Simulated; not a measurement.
# wB97X/STO-3G run of BClO (boron chloride oxide)

Aim: the electronic atomisation energy of BClO (boron chloride oxide) at wB97X/STO-3G, from 4 runs. 

The calculation is run with an electronic-structure code.

61 further runs of the same task are left out: 15 that didn't finish, 46 set aside as unsound or not needed.

### Step 1. The system as given

BClO has 3 atoms, charge 0, and is taken as a singlet. As SMILES, `O=BCl`. The coordinates come from a GFN2-xTB relaxation.

Bond lengths: O1–B2 1.193 Å, B2–Cl3 1.639 Å. Angles: O1–B2–Cl3 179.9°.

### Step 2. The energy at wB97X/STO-3G

run.yaml

```yaml
crystal:
  periodic: [false, false, false]
  atoms:
    - {symbol: O, position_ang: [1.019560, 0.606200, 0.626990]}
    - {symbol: B, position_ang: [0.113080, 0.066620, 0.069470]}
    - {symbol: Cl, position_ang: [-1.132640, -0.672810, -0.696460]}
basis:
  gaussian:
    orbitals: STO-3G
hamiltonian:
  xc: {name: wB97X}
accuracy: high
```

Command:

```bash
$ dft run run.yaml --threads 1 --pin off --max-ram 2610MiB --events-out events.jsonl --progress --plain --runs-dir runs
```

What it wrote:

```text
Warning: RAYON_NUM_THREADS=1 ignored (pool sized by the plan → 1); use --threads N
Functional definition: wB97X
  name "wB97X"
  parameter omega = 0.3/bohr
  parameter cx = 0.157706
  parameter cx1 = 0.726479
  parameter cx2 = 1.04760
  parameter cx3 = -5.70635
  parameter cx4 = 13.2794
  parameter css1 = -4.33879
  parameter css2 = 18.2308
  parameter css3 = -31.7430
  parameter css4 = 17.2901
  parameter cos1 = 2.37031
  parameter cos2 = -11.3995
  parameter cos3 = 6.58405
  parameter cos4 = -3.78132
  exchange = spin_sum(e_x_unif_sr(omega)*poly(b97_u_x, 1 - cx, cx1, cx2, cx3, cx4)) + cx*exact_x_sr(omega)
      + exact_x_lr(omega)
  correlation = spin_sum(e_c_pw_same_spin*poly(b97_u_same, 1, css1, css2, css3, css4))
      + integral(e_c_pw_opposite_spin*poly(b97_u_opposite, 1, cos1, cos2, cos3, cos4))
323 factors; integrals over basis functions are off by at most 2.9e-8 eV
127 factors; integrals over basis functions are off by at most 6.9e-10 eV
mean field evaluation 1: about -15070.1336 eV, gradient 3.4e1 eV
mean field evaluation 2: about -15066.6649 eV, gradient 5.8e1 eV
mean field evaluation 4: about -15074.3334 eV, gradient 7.4e-1 eV
mean field evaluation 8: about -15074.3120 eV, gradient 1.3e-3 eV
mean field evaluation 16: about -15074.3120 eV, gradient 1.6e-8 eV
mean field -15074.31199134 eV, -553.9707479460 hartree, gradient 1.7e-8 eV, S^2 0.000000; 0 other end points of the search recorded, 0 dependent functions left out
reference -15074.31199024 eV, -553.9707479056 hartree; 15, 15 occupied and 4, 4 virtual orbitals, 323 factors
Total energy: -15074.31199024 eV, -553.9707479056 hartree
```

Wall time 3.3 s (1 thread of Arm Neoverse V1, shared host); peak memory 0.2 GiB.

### Step 3. The B atom at the same level

in.yaml

```yaml
crystal:
  periodic: [false, false, false]
  atoms:
    - symbol: B
      position_ang: [0.000000, 0.000000, 0.000000]
basis:
  gaussian:
    orbitals: STO-3G
total_charge: 0
magnetization:
  spin_polarized: true
  initial_magnetization: 1
hamiltonian:
  xc: {name: wB97X}
accuracy: high
```

Run the same way, it converges to -24.27115 Eh (log not shown).

### Step 4. The Cl atom at the same level

run.yaml

```yaml
crystal:
  periodic: [false, false, false]
  atoms:
    - {symbol: Cl, position_ang: [0.000000, 0.000000, 0.000000]}
basis:
  gaussian:
    orbitals: STO-3G
magnetization:
  spin_polarized: true
  initial_magnetization: 1
hamiltonian:
  xc: {name: wB97X}
accuracy: high
```

Run the same way, it converges to -455.13323 Eh (log not shown).

### Step 5. The O atom at the same level

job.yaml

```yaml
crystal:
  periodic: [false, false, false]
  atoms:
    - {symbol: O, position_ang: [0.000000, 0.000000, 0.000000]}
basis:
  gaussian: {orbitals: STO-3G}
accuracy: high
hamiltonian: {xc: {name: wB97X}}
magnetization: {spin_polarized: true, initial_magnetization: 2}
```

Run the same way, it converges to -74.03628 Eh (log not shown).

### Step 6. Summary of results

At wB97X/STO-3G:

| quantity | value |
| --- | --- |
| molecule: total energy | -553.97075 Eh |
| B atom: total energy | -24.27115 Eh |
| B atom: ⟨S²⟩ | 0.750 |
| Cl atom: total energy | -455.13323 Eh |
| Cl atom: ⟨S²⟩ | 0.750 |
| O atom: total energy | -74.03628 Eh |
| O atom: ⟨S²⟩ | 2.000 |
| electronic atomisation energy | 14.425 eV |

**Reading.** Taking the molecule apart into free atoms costs 14.42 eV (333 kcal/mol), before zero-point energy and without spin-orbit coupling. In a minimal basis such a difference can be off by several eV, whatever the method.
